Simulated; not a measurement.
# HfCuSi2: a trial structure relaxed

Aim: relax HfCuSi2 from this start, LiRhO2 type (R-3m, No. 166), and see where it ends.


Computed with an electronic-structure code (DFT PBE, scalar-relativistic, plane waves, PAW, unless a step's input says otherwise).

### Step 1. The starting structure

Symmetry: R-3m, No. 166, trigonal system. Conventional cell: a = 3.534 Å, b = 3.534 Å, c = 16.735 Å, α = 90.00°, β = 90.00°, γ = 120.00°. Hf (site symmetry -3m) is surrounded by 6 Si at 2.47 Å. Around Si (site symmetry 3m) lie 3 Hf at 2.47 Å and 3 Cu at 2.47 Å. Cu (site symmetry -3m) is surrounded by 6 Si at 2.47 Å.

As a file:

```
Hf Si Cu
1.0
     1.76713    1.02025    5.57837
    -1.76713    1.02025    5.57837
     0.00000   -2.04051    5.57837
Hf Si Cu
1 2 1
Direct
  0.00000 0.00000 0.00000
  0.25000 0.25000 0.25000
  0.75000 0.75000 0.75000
  0.50000 0.50000 0.50000
```

### Step 2. A first look at the start

input.yaml

```yaml
crystal:
  lattice:
    - [1.7671324276, 1.0202543827, 5.5783663352]
    - [-1.7671324276, 1.0202543827, 5.5783663352]
    - [0.0, -2.0405087655, 5.5783663352]
  atoms:
    - { symbol: Hf, position: [0.0, 0.0, 0.0] }
    - { symbol: Si, position: [0.25, 0.25, 0.25] }
    - { symbol: Si, position: [0.75, 0.75, 0.75] }
    - { symbol: Cu, position: [0.5, 0.5, 0.5] }
basis:
  ecutwfc: 420
kpoints:
  mp_grid: { grid: [6, 6, 6] }
hamiltonian:
  xc: pbe
scf:
  occupations: { method: gaussian, width: 0.1 }
  lower_state_search: "off"
output:
  forces: true
  stress: true
  eigenvalues: true
```

Command:

```bash
dft run input.yaml --threads 1 --pin off --max-ram 2560MiB --backend cpu --events-out ev --progress --plain --runs-dir out
```

Standard output, shortened:

```text
[...]
SCF converged after 8 iterations
Free energy (F): -23616.685623 eV
[...]
E sigma→0 (E₀):  -23616.676965 eV
Entropy (-TS):   -0.017318 eV (-4.329 meV/atom)
Fermi energy:    15.661283 eV
[...]
--- Forces (eV/Å), atoms counted from 1 ---
  atom   1  Hf    -0.00000000     0.00000000    -0.00000000
  atom   2  Si    -0.00000000     0.00000000    -3.23762666
  atom   3  Si     0.00000000    -0.00000000     3.23762666
  atom   4  Cu    -0.00000000     0.00000000     0.00000000
[...]
--- Stress (GPa, compression-positive) ---
       26.460919       0.000000      -0.000000
        0.000000      26.460919       0.000000
       -0.000000       0.000000      11.111517
  P = ⅓ Tr σ = 21.3445 GPa (213.445 kbar)
--- Band table (eV; the first three rows and the last of 32) ---
[...]
```

Wall time 3.2 s (1 thread of Arm Neoverse V2, shared host); peak memory 0.37 GiB.

The probe gives pressure 21.3 GPa, largest force 3.24 eV/Å, gap on this mesh none (metal). Stress or forces are large, so a loose relaxation on a coarse mesh comes first.

### Step 3. Coarse relaxation

input.yaml: that of step 2 with these lines changed.

```diff
@@ -23 +23,6 @@
   eigenvalues: true
+relax:
+  adjacent_minimum: "off"
+  f_tol: 0.04
+  max_steps: 70
+  cell: { stress_tol: 0.4 }
```

Command:

```bash
dft run input.yaml --threads 1 --pin off --max-ram 2560MiB --backend cpu --events-out ev --progress --plain --runs-dir out
```

Standard output:

```text
Warning: RAYON_NUM_THREADS=1 ignored (pool sized by the plan → 1); use --threads N
basis.fft_grid_basis auto: the FFT boxes are laid along the combinations [[1, 0, -1], [0, 1, -1], [0, 0, 1]] of the cell's own vectors, 3.534, 3.534 and 5.940 Å long. The dense box has 24×24×40 points. Along the cell's own vectors, as sized, it would have 40×40×40, 2.78 times as many. Of the 12 symmetry operations that the crystal satisfies within crystal.symmetry.tolerance (time reversal apart; of a slab, those that keep its plane) the dense box along the cell's own vectors carries 12, and the one as laid loses 8 of those. basis.fft_grid_basis: typed keeps the cell's own vectors: state it where this run's energies or levels are differenced outside the engine with another run's, or held beside a run that keeps those vectors.
Engine: dft, aarch64-unknown-linux-gnu
Pseudopotentials: kind: paw
Pseudopotential: Hf, paw, valence charge 26, recommended cutoff 420 eV (normal), Hf.paw
Pseudopotential: Si, paw, valence charge 4, recommended cutoff 420 eV (normal), Si.paw
Pseudopotential: Cu, paw, valence charge 19, recommended cutoff 420 eV (normal), Cu.paw
Functional definition: PBE
  parameter kappa = 0.804
  parameter beta = 0.06672455060314922
  exchange = pbe_x(kappa = kappa, mu = beta*pi^2/3)
  correlation = pbe_c(beta = beta)
Crystal: 4 atoms, lattice volume = 60.344 Å³
Basis set: ecut = 420 eV, 1171 PW (Γ), FFT grids on a1−a3, a2−a3, a3, exchange–correlation on 48×48×80 points (8 copies of the dense FFT grid, shifted against one another)
Bands: 32, of which v1, the nominal top of the filled ones, is band 27 counted from 1 (26 counted from 0)
Symmetry: 12 space group operations
Space group: R-3m (ITA 166), of the structure as read, at distance tolerance 3.9e-5 Å
k-points: 32 of 216
Non-local potential: Hf, projectors of the file, l = 0: 3, l = 1: 2, l = 2: 2, l = 3: 3
Non-local potential: Si, projectors of the file, l = 0: 2, l = 1: 2, l = 2: 2
Non-local potential: Cu, projectors of the file, l = 0: 3, l = 1: 2, l = 2: 3, l = 3: 1
PAW form: soft (Blöchl's): semilocal exchange-correlation on the pseudo side does not see the compensation charge
PAW one-centre angular grid: Hf, 590 points (default); XC on 64 Gauss nodes
PAW one-centre angular grid: Si, 110 points (default); XC on 64 Gauss nodes
PAW one-centre angular grid: Cu, 590 points (default); XC on 64 Gauss nodes
Initial density: superposition of atomic densities (neutral atoms: chi_scale 0, normalization atom), corrected by the library's trained network
Initial wavefunctions: pseudopotential atomic-orbital guess
Functional: x = pbe(κ = 0.804, μ = 0.2195149727645171), c = pbe(β = 0.06672455060314922)
SCF iter   1: F=—  HF=-23616.690200 eV  |F-HF|=—  |Δ(HF+E_count)|=         —  Δρ=4.80e-3  dr2=1.70e-2  ethr=1.77e-3  ⟨swp⟩=5.4  Hψ=3887  notcnv=0
preconditioner: auto → Kerker (q_TF=auto, 2.670 Å⁻¹)  [metal: Δε(μ)=0.014 eV  Ē_g=12.895 eV  σ=0.100 eV  W_gap=0.08  n_scr=22 (ndim 8)  ℏωp=31.3 eV  f_vac=0.000  D(μ)=3.51/eV (n_scr^D=28)]
SCF iter   2: F=—  HF=-23616.687789 eV  |F-HF|=—  |Δ(HF+E_count)|=   2.41e-3  Δρ=2.83e-3  dr2=6.08e-3  ethr=3.21e-5  ⟨swp⟩=2.3  Hψ=1663  notcnv=0
SCF iter   3: F=—  HF=-23616.686303 eV  |F-HF|=—  |Δ(HF+E_count)|=   1.49e-3  Δρ=1.38e-3  dr2=1.02e-3  ethr=1.15e-5  ⟨swp⟩=2.0  Hψ=1586  notcnv=0
SCF iter   4: F=—  HF=-23616.685596 eV  |F-HF|=—  |Δ(HF+E_count)|=   7.07e-4  Δρ=3.22e-4  dr2=5.40e-5  ethr=1.92e-6  ⟨swp⟩=2.0  Hψ=1713  notcnv=0
SCF iter   5: F=—  HF=-23616.685632 eV  |F-HF|=—  |Δ(HF+E_count)|=   3.60e-5  Δρ=2.68e-4  dr2=3.23e-5  ethr=1.02e-7  ⟨swp⟩=2.0  Hψ=1771  notcnv=0
SCF iter   6: F=—  HF=-23616.685623 eV  |F-HF|=—  |Δ(HF+E_count)|=   8.58e-6  Δρ=6.91e-5  dr2=3.95e-6  ethr=6.10e-8  ⟨swp⟩=2.0  Hψ=1504  notcnv=0
SCF iter   7: F=—  HF=-23616.685623 eV  |F-HF|=—  |Δ(HF+E_count)|=   7.79e-8  Δρ=2.87e-5  dr2=6.56e-7  ethr=7.45e-9  ⟨swp⟩=2.1  Hψ=1704  notcnv=0
SCF iter   8: F=-23616.685623 eV  HF=-23616.685624 eV  |F-HF|=3.67e-8  |Δ(HF+E_count)|=   6.65e-8  Δρ=6.62e-6  dr2=3.90e-8  ethr=1.89e-10  ⟨swp⟩=6.7  Hψ=4901  notcnv=0
SCF 1 converged in 8 iterations: F = -23616.685623 eV  dr2 = 3.90e-8
relax step   1: F+E_penalty+E_count = -23616.68562347 eV  Δ(F+E_penalty+E_count) = +0.000e0 eV  max|allowed force component| = 3.238e0 eV/Å  Δτ_max = 0.0000 Å  P = +21.344 GPa  Ω = 60.344 Å³  (8 SCF iters, dr2 threshold 1.00e-7 eV, accepted)
Crystal: 4 atoms, lattice volume = 66.136 Å³
Basis set: ecut = 420 eV, 1291 PW (Γ), FFT grids on a1−a3, a2−a3, a3, exchange–correlation on 48×48×80 points (8 copies of the dense FFT grid, shifted against one another)
Initial density: handed on by an earlier stage of this run
Initial wavefunctions: those handed on with the density
SCF iter   1: F=—  HF=-23618.395560 eV  |F-HF|=—  |Δ(HF+E_count)|=         —  Δρ=3.91e-2  dr2=2.71e0  ethr=3.10e-3  ⟨swp⟩=7.0  Hψ=4694  notcnv=0
preconditioner: auto → Kerker (q_TF=auto, 2.629 Å⁻¹)  [metal: Δε(μ)=0.060 eV  Ē_g=9.725 eV  σ=0.100 eV  W_gap=0.33  n_scr=22 (ndim 8)  ℏωp=27.8 eV  f_vac=0.000  D(μ)=1.76/eV (n_scr^D=14)]
SCF iter   2: F=—  HF=-23618.155359 eV  |F-HF|=—  |Δ(HF+E_count)|=   2.40e-1  Δρ=3.63e-2  dr2=7.17e-1  ethr=3.10e-3  ⟨swp⟩=2.8  Hψ=1746  notcnv=0  defer=27
SCF iter   3: F=—  HF=-23618.021206 eV  |F-HF|=—  |Δ(HF+E_count)|=   1.34e-1  Δρ=1.09e-2  dr2=4.28e-1  ethr=1.35e-3  ⟨swp⟩=2.0  Hψ=1697  notcnv=0  defer=27
SCF iter   4: F=—  HF=-23617.968772 eV  |F-HF|=—  |Δ(HF+E_count)|=   5.24e-2  Δρ=5.37e-3  dr2=7.37e-2  ethr=8.07e-4  ⟨swp⟩=2.2  Hψ=1363  notcnv=0  defer=27
SCF iter   5: F=—  HF=-23617.953294 eV  |F-HF|=—  |Δ(HF+E_count)|=   1.55e-2  Δρ=4.36e-3  dr2=1.28e-2  ethr=1.39e-4  ⟨swp⟩=2.0  Hψ=1526  notcnv=0  defer=27
SCF iter   6: F=—  HF=-23617.950348 eV  |F-HF|=—  |Δ(HF+E_count)|=   2.95e-3  Δρ=1.10e-3  dr2=1.47e-3  ethr=2.42e-5  ⟨swp⟩=2.0  Hψ=1414  notcnv=0  defer=27
SCF iter   7: F=—  HF=-23617.950273 eV  |F-HF|=—  |Δ(HF+E_count)|=   7.51e-5  Δρ=8.93e-4  dr2=5.81e-4  ethr=2.78e-6  ⟨swp⟩=2.0  Hψ=1709  notcnv=0  defer=27
SCF iter   8: F=—  HF=-23617.950183 eV  |F-HF|=—  |Δ(HF+E_count)|=   9.01e-5  Δρ=1.91e-4  dr2=3.90e-5  ethr=1.10e-6  ⟨swp⟩=2.0  Hψ=1280  notcnv=0  defer=27
SCF iter   9: F=—  HF=-23617.950175 eV  |F-HF|=—  |Δ(HF+E_count)|=   8.01e-6  Δρ=5.02e-5  dr2=2.80e-6  ethr=7.36e-8  ⟨swp⟩=2.6  Hψ=1701  notcnv=0  defer=27
SCF iter  10: F=—  HF=-23617.950173 eV  |F-HF|=—  |Δ(HF+E_count)|=   2.33e-6  Δρ=1.05e-5  dr2=1.05e-7  ethr=7.55e-10  ⟨swp⟩=9.0  Hψ=5602  notcnv=0
SCF iter  11: F=-23617.950172 eV  HF=-23617.950172 eV  |F-HF|=3.24e-9  |Δ(HF+E_count)|=   2.16e-7  Δρ=2.24e-6  dr2=3.22e-9  ethr=1.97e-10  ⟨swp⟩=5.3  Hψ=3853  notcnv=0
SCF 2 converged in 11 iterations: F = -23617.950172 eV  dr2 = 3.22e-9
relax step   2: F+E_penalty+E_count = -23617.95017242 eV  Δ(F+E_penalty+E_count) = -1.265e0 eV  max|allowed force component| = 1.268e0 eV/Å  Δτ_max = 0.1593 Å  P = +2.117 GPa  Ω = 66.136 Å³  energy of the carried Pulay correction = -1.945e-3 eV  (11 SCF iters, dr2 threshold 4.00e-7 eV, accepted)
Crystal: 4 atoms, lattice volume = 66.072 Å³
Basis set: ecut = 420 eV, 1301 PW (Γ), FFT grids on a1−a3, a2−a3, a3, exchange–correlation on 48×48×80 points (8 copies of the dense FFT grid, shifted against one another)
iter 1 solved again at ethr=1.03e-4 eV; its pass at ethr=3.10e-3 eV (dr2=5.46e-2 eV) is discarded
SCF iter   1: F=—  HF=-23618.336128 eV  |F-HF|=—  |Δ(HF+E_count)|=         —  Δρ=6.11e-3  dr2=5.44e-2  ethr=1.03e-4  ⟨swp⟩=2.0  Hψ=6570  notcnv=0
preconditioner: auto → Kerker (q_TF=auto, 2.630 Å⁻¹)  [metal: Δε(μ)=0.027 eV  Ē_g=9.629 eV  σ=0.100 eV  W_gap=0.15  n_scr=22 (ndim 8)  ℏωp=27.8 eV  f_vac=0.000  D(μ)=2.46/eV (n_scr^D=22)]
SCF iter   2: F=—  HF=-23618.331114 eV  |F-HF|=—  |Δ(HF+E_count)|=   5.01e-3  Δρ=4.00e-3  dr2=2.57e-2  ethr=1.03e-4  ⟨swp⟩=1.6  Hψ=1110  notcnv=0
SCF iter   3: F=—  HF=-23618.328398 eV  |F-HF|=—  |Δ(HF+E_count)|=   2.72e-3  Δρ=9.37e-4  dr2=4.13e-4  ethr=4.86e-5  ⟨swp⟩=2.0  Hψ=1664  notcnv=0
SCF iter   4: F=—  HF=-23618.326906 eV  |F-HF|=—  |Δ(HF+E_count)|=   1.49e-3  Δρ=4.69e-4  dr2=9.94e-5  ethr=7.79e-7  ⟨swp⟩=3.0  Hψ=2096  notcnv=0
SCF iter   5: F=—  HF=-23618.326904 eV  |F-HF|=—  |Δ(HF+E_count)|=   1.69e-6  Δρ=2.02e-4  dr2=4.02e-5  ethr=1.88e-7  ⟨swp⟩=2.4  Hψ=1784  notcnv=0
SCF iter   6: F=—  HF=-23618.326893 eV  |F-HF|=—  |Δ(HF+E_count)|=   1.10e-5  Δρ=5.34e-5  dr2=3.01e-6  ethr=7.59e-8  ⟨swp⟩=2.0  Hψ=1671  notcnv=0
SCF iter   7: F=—  HF=-23618.326893 eV  |F-HF|=—  |Δ(HF+E_count)|=   1.01e-7  Δρ=6.32e-5  dr2=1.69e-6  ethr=5.68e-9  ⟨swp⟩=2.2  Hψ=1849  notcnv=0
SCF iter   8: F=-23618.326892 eV  HF=-23618.326893 eV  |F-HF|=2.99e-7  |Δ(HF+E_count)|=   4.19e-7  Δρ=1.84e-5  dr2=2.85e-7  ethr=7.55e-10  ⟨swp⟩=5.4  Hψ=6030  notcnv=0
SCF 3 converged in 8 iterations: F = -23618.326892 eV  dr2 = 2.85e-7
relax step   3: F+E_penalty+E_count = -23618.32689240 eV  Δ(F+E_penalty+E_count) = -3.767e-1 eV  max|allowed force component| = 6.961e-1 eV/Å  Δτ_max = 0.0911 Å  P = -1.128 GPa  Ω = 66.072 Å³  energy of the carried Pulay correction = -1.924e-3 eV  (8 SCF iters, dr2 threshold 4.00e-7 eV, accepted)
[... from here on, the SCF cycles and remarks between the steps are left out ...]
relax step   4: F+E_penalty+E_count = -23618.52698352 eV  Δ(F+E_penalty+E_count) = -2.001e-1 eV  max|allowed force component| = 2.519e-1 eV/Å  Δτ_max = 0.0842 Å  P = -0.645 GPa  Ω = 64.250 Å³  energy of the carried Pulay correction = -1.331e-3 eV  (9 SCF iters, dr2 threshold 4.00e-7 eV, accepted)
relax step   5: F+E_penalty+E_count = -23618.67943454 eV  Δ(F+E_penalty+E_count) = -1.525e-1 eV  max|allowed force component| = 3.967e-1 eV/Å  Δτ_max = 0.0496 Å  P = +0.225 GPa  Ω = 62.542 Å³  energy of the carried Pulay correction = -7.595e-4 eV  (8 SCF iters, dr2 threshold 4.00e-7 eV, accepted)
relax step   6: F+E_penalty+E_count = -23618.80464600 eV  Δ(F+E_penalty+E_count) = -1.252e-1 eV  max|allowed force component| = 4.231e-1 eV/Å  Δτ_max = 0.0559 Å  P = +1.636 GPa  Ω = 60.934 Å³  energy of the carried Pulay correction = -2.064e-4 eV  (8 SCF iters, dr2 threshold 4.00e-7 eV, accepted)
relax step   7: F+E_penalty+E_count = -23618.82536831 eV  Δ(F+E_penalty+E_count) = -2.072e-2 eV  max|allowed force component| = 2.419e-1 eV/Å  Δτ_max = 0.0662 Å  P = +2.576 GPa  Ω = 60.223 Å³  energy of the carried Pulay correction = +4.253e-5 eV  (8 SCF iters, dr2 threshold 4.00e-7 eV, accepted)
relax step   8: F+E_penalty+E_count = -23618.85093497 eV  Δ(F+E_penalty+E_count) = -2.557e-2 eV  max|allowed force component| = 2.717e-1 eV/Å  Δτ_max = 0.1028 Å  P = +2.098 GPa  Ω = 60.569 Å³  energy of the carried Pulay correction = -7.886e-5 eV  (8 SCF iters, dr2 threshold 4.00e-7 eV, accepted)
relax step   9: F+E_penalty+E_count = -23618.86048306 eV  Δ(F+E_penalty+E_count) = -9.548e-3 eV  max|allowed force component| = 1.043e-1 eV/Å  Δτ_max = 0.0594 Å  P = -0.283 GPa  Ω = 61.524 Å³  energy of the carried Pulay correction = -4.111e-4 eV  (8 SCF iters, dr2 threshold 4.00e-7 eV, accepted)
relax step  10: F+E_penalty+E_count = -23618.86297315 eV  Δ(F+E_penalty+E_count) = -2.490e-3 eV  max|allowed force component| = 2.684e-3 eV/Å  Δτ_max = 0.0218 Å  P = -0.113 GPa  Ω = 61.420 Å³  energy of the carried Pulay correction = -3.752e-4 eV  (7 SCF iters, dr2 threshold 4.00e-7 eV, accepted)
relax step  11: F+E_penalty+E_count = -23618.88402115 eV  Δ(F+E_penalty+E_count) = -2.105e-2 eV  max|allowed force component| = 3.553e-3 eV/Å  Δτ_max = 0.0000 Å  P = +0.486 GPa  Ω = 61.420 Å³  stress off target by 7.12e-1 GPa  SCF on the basis re-selected at this cell (its energy is not comparable with the rows above)  (7 SCF iters)
relax step  12: F+E_penalty+E_count = -23618.88458721 eV  Δ(F+E_penalty+E_count) = -5.661e-4 eV  max|allowed force component| = 4.942e-3 eV/Å  Δτ_max = 0.0014 Å  P = +0.036 GPa  Ω = 61.629 Å³  energy of the carried Pulay correction = -7.404e-5 eV  (6 SCF iters, dr2 threshold 4.00e-7 eV, accepted)
iter 1 solved again at ethr=2.50e-7 eV; its pass at ethr=3.10e-3 eV (dr2=1.33e-4 eV) is discarded
SCF iter   1: F=—  HF=-23618.884654 eV  |F-HF|=—  |Δ(HF+E_count)|=         —  Δρ=1.00e-4  dr2=1.90e-7  ethr=2.50e-7  ⟨swp⟩=3.0  Hψ=6410  notcnv=0
preconditioner: auto → Kerker (q_TF=auto, 2.661 Å⁻¹)  [metal: Δε(μ)=0.067 eV  Ē_g=10.108 eV  σ=0.100 eV  W_gap=0.35  n_scr=20 (ndim 8)  ℏωp=28.8 eV  f_vac=0.000  D(μ)=2.18/eV (n_scr^D=14)]
SCF iter   2: F=—  HF=-23618.884660 eV  |F-HF|=—  |Δ(HF+E_count)|=   5.82e-6  Δρ=5.16e-5  dr2=8.03e-8  ethr=3.58e-10  ⟨swp⟩=2.1  Hψ=1833  notcnv=0
SCF iter   3: F=—  HF=-23618.884664 eV  |F-HF|=—  |Δ(HF+E_count)|=   3.78e-6  Δρ=2.21e-5  dr2=2.93e-8  ethr=1.51e-10  ⟨swp⟩=2.0  Hψ=1248  notcnv=0
iter 4 did not close the SCF: its close was put off for the readings that it lacked (scf_convergence_deferred on its scf_iter line)
SCF iter   4: F=-23618.884664 eV  HF=-23618.884664 eV  |F-HF|=1.43e-8  |Δ(HF+E_count)|=   8.04e-7  Δρ=3.04e-6  dr2=9.71e-10  ethr=5.53e-11  ⟨swp⟩=2.0  Hψ=1597  notcnv=0
iter 5 did not close the SCF: its close was put off for the readings that it lacked (scf_convergence_deferred on its scf_iter line)
SCF iter   5: F=-23618.884664 eV  HF=-23618.884664 eV  |F-HF|=2.33e-10  |Δ(HF+E_count)|=   1.51e-8  Δρ=3.97e-7  dr2=2.42e-10  ethr=1.83e-12  ⟨swp⟩=2.0  Hψ=1877  notcnv=0
SCF iter   6: F=-23618.884664 eV  HF=-23618.884664 eV  |F-HF|=4.98e-10  |Δ(HF+E_count)|=  4.37e-11  Δρ=9.49e-7  dr2=3.24e-10  ethr=1.00e-12  ⟨swp⟩=2.1  Hψ=3744  notcnv=0
SCF 13 converged in 6 iterations: F = -23618.884664 eV  dr2 = 3.24e-10
relax step  13: F+E_penalty+E_count = -23618.88466436 eV  Δ(F+E_penalty+E_count) = -7.714e-5 eV  max|allowed force component| = 5.073e-3 eV/Å  Δτ_max = 0.0000 Å  P = +0.034 GPa  Ω = 61.629 Å³  stress off target by 5.13e-2 GPa  SCF on the basis re-selected at this cell (its energy is not comparable with the rows above)  (6 SCF iters)
basis re-selected at this cell: Δ(F+E_penalty+E_count) = -7.714e-5 eV, ΔP = -0.002 GPa vs the last step (what re-selecting the basis moved, of the pressure what is left beyond the Pulay correction that the steps carried, after the strain that the cell walked since its last selection, with what the two solves' SCF thresholds leave and, on support functions, any second-order correction that the steps lacked; it is no measure of the basis error at this ecutwfc). This SCF's stress stands 5.13e-2 GPa from its target on what of the cell is left free (relax.cell.stress_tol is 4.00e-1 GPa) and its largest allowed force component is 5.07e-3 eV/Å (relax.f_tol is 4.00e-2 eV/Å): within both
SCF converged after 6 iterations
Free energy (F): -23618.884664 eV
Harris-Foulkes:  -23618.884664 eV  (|F-HF|=4.98e-10)
Internal energy: -23618.873741 eV  (E = F + TS)
E sigma→0 (E₀):  -23618.879203 eV
Entropy (-TS):   -0.010923 eV (-2.731 meV/atom)
Fermi energy:    15.987917 eV
--- Per-component energies (eV) ---
  E_band       = -411.819142
  E_kinetic    = 807.292988
  E_local      = -10965.840283  (includes V_loc(G=0)·N_el)
  E_nonlocal   = -807.888909
  E_hartree    = 5028.474595
  E_xc         = -502.504422
  E_vxc        = -478.966520  (∫ρ·V_xc dr)
  E_paw        = -9610.691285  (= ΣΔE_a)
  E_vpaw       = 976.632509  (= ΣTr[D̂ρ^β])
  E_aug_tail   = 0.000310  (compensation charges beyond the density's cutoff)
  E_ewald      = -7567.716735
  E_smearing   = -0.010923  (= −TS)
  E_closure    = -0.000000  (closes the sum)
  Σ components = -23618.884664   (vs F -23618.884664, Δ=0.00e0)
--- Forces (eV/Å), atoms counted from 1 ---
  atom   1  Hf    -0.00000000     0.00000000    -0.00000000
  atom   2  Si    -0.00000000    -0.00000000     0.00507276
  atom   3  Si     0.00000000     0.00000000    -0.00507276
  atom   4  Cu    -0.00000000     0.00000000     0.00000000
  max |Σ_I F_I| component: 3.70e-17 eV/Å
--- Stress (GPa, compression-positive) ---
        0.025618       0.000000       0.000000
        0.000000       0.025618      -0.000000
        0.000000      -0.000000       0.051286
  P = ⅓ Tr σ = 0.0342 GPa (0.342 kbar)
--- Band table (eV; the first three rows and the last of 32) ---
  k-point 0: bands = ["-98.2235", "-55.6758", "-55.6758", "-55.4088", "-46.5478", "-15.2377", "-15.2377", "-15.1959", "2.9755", "3.4206", "3.4381", "3.4502", "3.4502", "3.4618", "3.4713", "3.4713", "9.9897", "9.9897", "10.2472", "10.8898", "11.4560", "11.4560", "13.1090", "14.2681", "14.2681", "15.8260", "15.8260", "16.3252", "16.6281", "16.6281", "19.7871", "20.2051"]
  k-point 1: bands = ["-98.2235", "-55.6758", "-55.6758", "-55.4088", "-46.5475", "-15.2536", "-15.2415", "-15.1945", "3.3331", "3.4234", "3.4357", "3.4515", "3.4528", "3.4634", "3.4711", "3.4814", "9.1441", "10.1264", "10.4120", "11.1603", "11.4537", "11.7563", "13.0690", "13.1620", "13.4191", "15.3072", "15.8194", "16.2354", "17.0881", "18.1381", "18.6392", "20.1012"]
  k-point 2: bands = ["-98.2235", "-55.6759", "-55.6758", "-55.4088", "-46.5468", "-15.2851", "-15.2490", "-15.1917", "3.4276", "3.4309", "3.4457", "3.4543", "3.4615", "3.4681", "3.4708", "4.3904", "7.8182", "10.5227", "10.6627", "11.3341", "11.4086", "11.4427", "12.1967", "12.4028", "12.9702", "14.2721", "15.7416", "16.6415", "17.6474", "19.2407", "19.2966", "19.7021"]
  k-point 31: bands = ["-98.2235", "-55.6758", "-55.6758", "-55.4088", "-46.5477", "-15.2385", "-15.2385", "-15.2101", "3.4125", "3.4381", "3.4500", "3.4500", "3.4648", "3.4683", "3.4683", "3.9423", "7.3006", "10.2618", "10.2618", "11.6324", "11.6324", "11.8587", "13.7266", "13.7266", "14.0536", "15.8081", "15.8081", "15.9995", "15.9995", "16.8095", "18.2070", "19.6798"]
--- Relaxed structure (11 steps of the walk, 11 accepted, 2 SCFs on fresh bases) ---
  F+E_penalty+E_count = -23618.88466436 eV   max|allowed force component| = 5.073e-3 eV/Å   (the final SCF, on the basis selected at the relaxed cell)
  cell:  # Å, volume = 61.6286 Å³
    - [2.0027901026787527, 1.1563114048986445, 4.435277863499319]
    - [-2.0027901026787527, 1.1563114048986445, 4.435277863499319]
    - [8.835973232352346e-33, -2.312622809837044, 4.435277863488955]
  atoms:
    - { symbol: Hf, position: [-6.219467750074084e-19, -6.219467750073975e-19, -6.219467749891677e-19] }
    - { symbol: Si, position: [0.2157647413737154, 0.2157647413737154, 0.21576474137371537] }
    - { symbol: Si, position: [0.7842352586262847, 0.7842352586262847, 0.7842352586262847] }
    - { symbol: Cu, position: [0.5000000000000001, 0.5000000000000001, 0.5] }
```

Wall time 51 s (1 thread of Arm Neoverse V2, shared host); peak memory 0.39 GiB.

Step by step:

```csv
step,energy from step 1 (eV/cell),largest force component (eV/Å),pressure (GPa),volume (Å³)
1,0.0000,3.2376,21.34,60.34
2,-1.2645,1.2678,2.12,66.14
3,-1.6413,0.6961,-1.13,66.07
4,-1.8414,0.2519,-0.64,64.25
5,-1.9938,0.3967,0.23,62.54
6,-2.1190,0.4231,1.64,60.93
7,-2.1397,0.2419,2.58,60.22
8,-2.1653,0.2717,2.10,60.57
9,-2.1749,0.1043,-0.28,61.52
10,-2.1773,0.0027,-0.11,61.42
11,-2.1984,0.0036,0.49,61.42
12,-2.1990,0.0049,0.04,61.63
13,-2.1990,0.0051,0.03,61.63
```

Step 1 is the start. Steps 11, 13 each repeat the geometry before them on a plane-wave basis chosen anew, so the energy can jump there without any move.

Lengths and angles in the start's conventional setting:

|  | before | after | change |
| --- | --- | --- | --- |
| a (Å) | 3.534 | 4.006 | +13.3 % |
| b (Å) | 3.534 | 4.006 | +13.3 % |
| c (Å) | 16.735 | 13.306 | -20.5 % |
| volume (Å³/atom) | 15.09 | 15.41 | +2.1 % |
| shortest distance (Å) | 2.472 | 2.403 | -2.8 % |
| space group (0.01 Å) | R-3m | R-3m | same |

Forces and stress were held to the start's 12 operations: a distortion of lower symmetry was not tested.

[end of part 1 of 3]
